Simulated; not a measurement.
# SiTe2: what a guessed cell relaxes into, part 2 of 2

Where does this trial cell of SiTe2 go when cell and atoms are let free?

DFT PBE, scalar-relativistic, plane waves, PAW. The steps go on from the part before.

**4. Relaxation on the finer mesh**

The end of the coarse run is made exact in the group found at a tolerance of 0.06 Å and reduced to its primitive cell.

Contents of input.yaml:

```yaml
crystal:
  lattice:
    - [0.0, 3.5628520051, 3.5628520051]
    - [3.5628520051, 0.0, 3.5628520051]
    - [3.5628520051, 3.5628520051, 0.0]
  atoms:
    - { symbol: Si, position: [0.75, 0.75, 0.75] }
    - { symbol: Te, position: [0.25, 0.25, 0.25] }
    - { symbol: Te, position: [0.5, 0.5, 0.5] }
basis:
  ecutwfc: 420
kpoints:
  mp_grid: { grid: [12, 12, 12] }
hamiltonian:
  xc: pbe
scf:
  occupations: { method: gaussian, width: 0.1 }
output:
  forces: true
  stress: true
  eigenvalues: true
relax:
  adjacent_minimum: "off"
  f_tol: 0.01
  max_steps: 80
  cell: { stress_tol: 0.05 }
```

Run with:

```console
> dft run input.yaml --threads 1 --pin off --max-ram 2560MiB --backend cpu --events-out ev --progress --plain --runs-dir out
```

Log, cut to the lines that bear on the results:

```text
Warning: RAYON_NUM_THREADS=1 ignored (pool sized by the plan → 1); use --threads N
[...]
Pseudopotentials: kind: paw
Pseudopotential: Si, paw, valence charge 4, recommended cutoff 420 eV (normal), Si.paw
Pseudopotential: Te, paw, valence charge 16, recommended cutoff 420 eV (normal), Te.paw
Functional definition: PBE
[...]
Crystal: 3 atoms, lattice volume = 90.453 Å³
Basis set: ecut = 420 eV, 1807 PW (Γ), exchange–correlation on 72×72×72 points (8 copies of the dense FFT grid, shifted against one another)
Bands: 22, of which v1, the nominal top of the filled ones, is band 18 counted from 1 (17 counted from 0)
Symmetry: 24 space group operations
Space group: F-43m (ITA 216), of the structure as read, at distance tolerance 4.5e-5 Å
k-points: 72 of 1728 (time reversal used)
[...]
  atom   2  Te     0.00000000     0.00000000     0.00000000
  atom   3  Te    -0.00000000    -0.00000000    -0.00000000
[...]
--- Stress (GPa, compression-positive) ---
       -0.001806      -0.000000      -0.000000
       -0.000000      -0.001806       0.000000
       -0.000000      -0.000000      -0.001806
  P = ⅓ Tr σ = -0.0018 GPa (-0.018 kbar)
--- Band table (eV; the first three rows and the last of 72) ---
[... band rows left out ...]
[...]
--- Relaxed structure (3 steps of the walk, 3 accepted, 1 SCFs on fresh bases) ---
  F+E_penalty+E_count = -14593.56813892 eV   max|allowed force component| = 2.446e-16 eV/Å   (the final SCF, on the basis selected at the relaxed cell)
  cell:  # Å, volume = 91.5377 Å³
    - [3.36294554171109e-33, 3.5770363801165503, 3.5770363801165503]
    - [3.5770363801165503, 3.6224910546367087e-33, 3.5770363801165503]
    - [3.5770363801165503, 3.5770363801165503, 2.9091389700313257e-33]
  atoms:
    - { symbol: Si, position: [0.7499999999999999, 0.7499999999999999, 0.7499999999999999] }
    - { symbol: Te, position: [0.25, 0.25, 0.25] }
    - { symbol: Te, position: [0.5, 0.5, 0.5] }
```

It took 42 s on 1 thread of AMD EPYC 7B13 (Zen 3), shared host; peak memory 0.45 GiB.

The steps of the relaxation:

| step | E - E(step 1) (eV/cell) | largest force component (eV/Å) | pressure (GPa) | volume (Å³) |
| --- | --- | --- | --- | --- |
| 1 | 0.0000 | 0.0000 | 0.50 | 90.45 |
| 2 | -0.0015 | 0.0000 | -0.08 | 91.71 |
| 3 | -0.0015 | 0.0000 | 0.00 | 91.54 |
| 4 | -0.0017 | 0.0000 | 0.00 | 91.54 |

Step 1 is the start. Step 4 repeats the geometry before it on a plane-wave basis chosen anew for that cell, so its energy need not be comparable with the rows above.

Lengths and angles in the start's conventional setting:

|  | before | after | change |
| --- | --- | --- | --- |
| a (Å) | 7.126 | 7.154 | +0.4 % |
| b (Å) | 7.126 | 7.154 | +0.4 % |
| c (Å) | 7.126 | 7.154 | +0.4 % |
| volume (Å³/atom) | 30.15 | 30.51 | +1.2 % |
| shortest distance (Å) | 3.086 | 3.098 | +0.4 % |
| space group (0.01 Å) | F-43m | F-43m | same |

The run keeps the 24 symmetry operations of the start, so it could not have lowered the symmetry.

**5. The same system, input altered**

Contents of input.yaml:

```yaml
crystal:
  lattice:
    - [0.0, 3.5770363801, 3.5770363801]
    - [3.5770363801, 0.0, 3.5770363801]
    - [3.5770363801, 3.5770363801, 0.0]
  atoms:
    - { symbol: Si, position: [0.75, 0.75, 0.75] }
    - { symbol: Te, position: [0.25, 0.25, 0.25] }
    - { symbol: Te, position: [0.5, 0.5, 0.5] }
basis:
  ecutwfc: 420
kpoints:
  mp_grid: { grid: [12, 12, 12] }
hamiltonian:
  xc: pbe
  hubbard: { sites: [{ species: Si, l: p, u_eff: 40.0 }] }
scf:
  occupations: { method: gaussian, width: 0.1 }
  max_iter: 80
output:
  forces: true
  eigenvalues: true
  stress: true
```

Run with:

```console
> dft run input.yaml --threads 1 --pin off --max-ram 2560MiB --backend cpu --events-out ev --progress --plain --runs-dir out
```

Log, cut to the lines that bear on the results:

```text
Warning: RAYON_NUM_THREADS=1 ignored (pool sized by the plan → 1); use --threads N
Si: projections on atomic orbitals take those of the free atom [Ne] 3s2 3p2, of charge +0.00 (hamiltonian.pseudopotentials.projection_atoms); the dataset's partial waves leave at most 6.1e-8 of an orbital's norm unspanned inside its sphere
Te: projections on atomic orbitals take those of the free atom [Kr] 4d10 5s2 5p4, of charge +0.00 (hamiltonian.pseudopotentials.projection_atoms); the dataset's partial waves leave at most 7.8e-6 of an orbital's norm unspanned inside its sphere
[...]
[... 4 set-up lines as earlier in the session ...]
[...]
Crystal: 3 atoms, lattice volume = 91.538 Å³
[...]
SCF iter   1: F=—  HF=-14573.253756 eV  |F-HF|=—  |Δ(HF+E_count)|=         —  Δρ=3.88e-2  dr2=4.87e0  ethr=3.10e-3  ⟨swp⟩=6.5  Hψ=7975  notcnv=0
[...]
SCF iter   8: F=-14580.881328 eV  HF=-14580.881328 eV  |F-HF|=3.06e-10  |Δ(HF+E_count)|=   1.96e-8  Δρ=2.27e-6  dr2=2.96e-9  ethr=2.78e-10  ⟨swp⟩=7.0  Hψ=6879  notcnv=0
[...]
SCF converged after 8 iterations
Free energy (F): -14580.881328 eV
[...]
E sigma→0 (E₀):  -14580.878195 eV
Entropy (-TS):   -0.006266 eV (-2.089 meV/atom)
Fermi energy:    9.900047 eV
[...]
--- Forces (eV/Å), atoms counted from 1 ---
  atom   1  Si    -0.00000000     0.00000000     0.00000000
  atom   2  Te    -0.00000000     0.00000000    -0.00000000
  atom   3  Te     0.00000000    -0.00000000     0.00000000
[...]
--- Stress (GPa, compression-positive) ---
       18.678693       0.000000      -0.000000
        0.000000      18.678693       0.000000
       -0.000000       0.000000      18.678693
  P = ⅓ Tr σ = 18.6787 GPa (186.787 kbar)
--- Band table (eV; the first three rows and the last of 72) ---
[... band rows left out ...]
[...]
Occupation matrices written to <dir>
```

Wall time 17 s (1 thread of AMD EPYC 7B13 (Zen 3), shared host); peak memory 0.5 GiB.

**6. A look at that input**

This run ends as converged, with warnings (filled band counts differ across k points). It gives a pressure of 19 GPa, far from the sound run.

In the input, hamiltonian.hubbard.sites is [{species: Si, l: p, u_eff: 40.0}]. The U is far outside the few eV that correlated shells need; it reshapes the shell's occupations.

To undo it: delete hamiltonian.hubbard.sites.

```
    run     ending                                        energy change  pressure (GPa)  gap (eV)  force (eV/Å)  cycles  time
 step 4  converged                                                    0             0.0      0.00          0.00       -  42 s
altered  converged  +4.23 eV/atom (U changed: no physical gain or loss)            18.7      0.00          0.00       8  17 s
```

Changing the Hubbard U moves the energy by +4.23 eV/atom, and the pressure goes from 0.0 to 18.7 GPa. The U term adds an energy of its own, so the shift says nothing about which run is better.

**7. Summary of results**

The summary covers parts 1 to 2. Changes of volume or cell count from the first structure of part 1.

| quantity | value |
| --- | --- |
| symmetry at the end (tolerance 0.05 Å) | space group F-43m (No. 216) |
| conventional cell | a = 7.154 Å, b = 7.154 Å, c = 7.154 Å, α = 90.00°, β = 90.00°, γ = 90.00° |
| volume | 30.51 Å³/atom |
| energy over the elements | +0.72 eV/atom |
| gap on the mesh | none (metal) |

The space group F-43m (No. 216) is kept, and the volume per atom shrinks by 17.7 % from the first guess. With a positive formation energy it can't be a ground state. No finished test with a distortion of lower symmetry is shown, so the end may be a saddle point. Spin-orbit coupling is left out for Te.
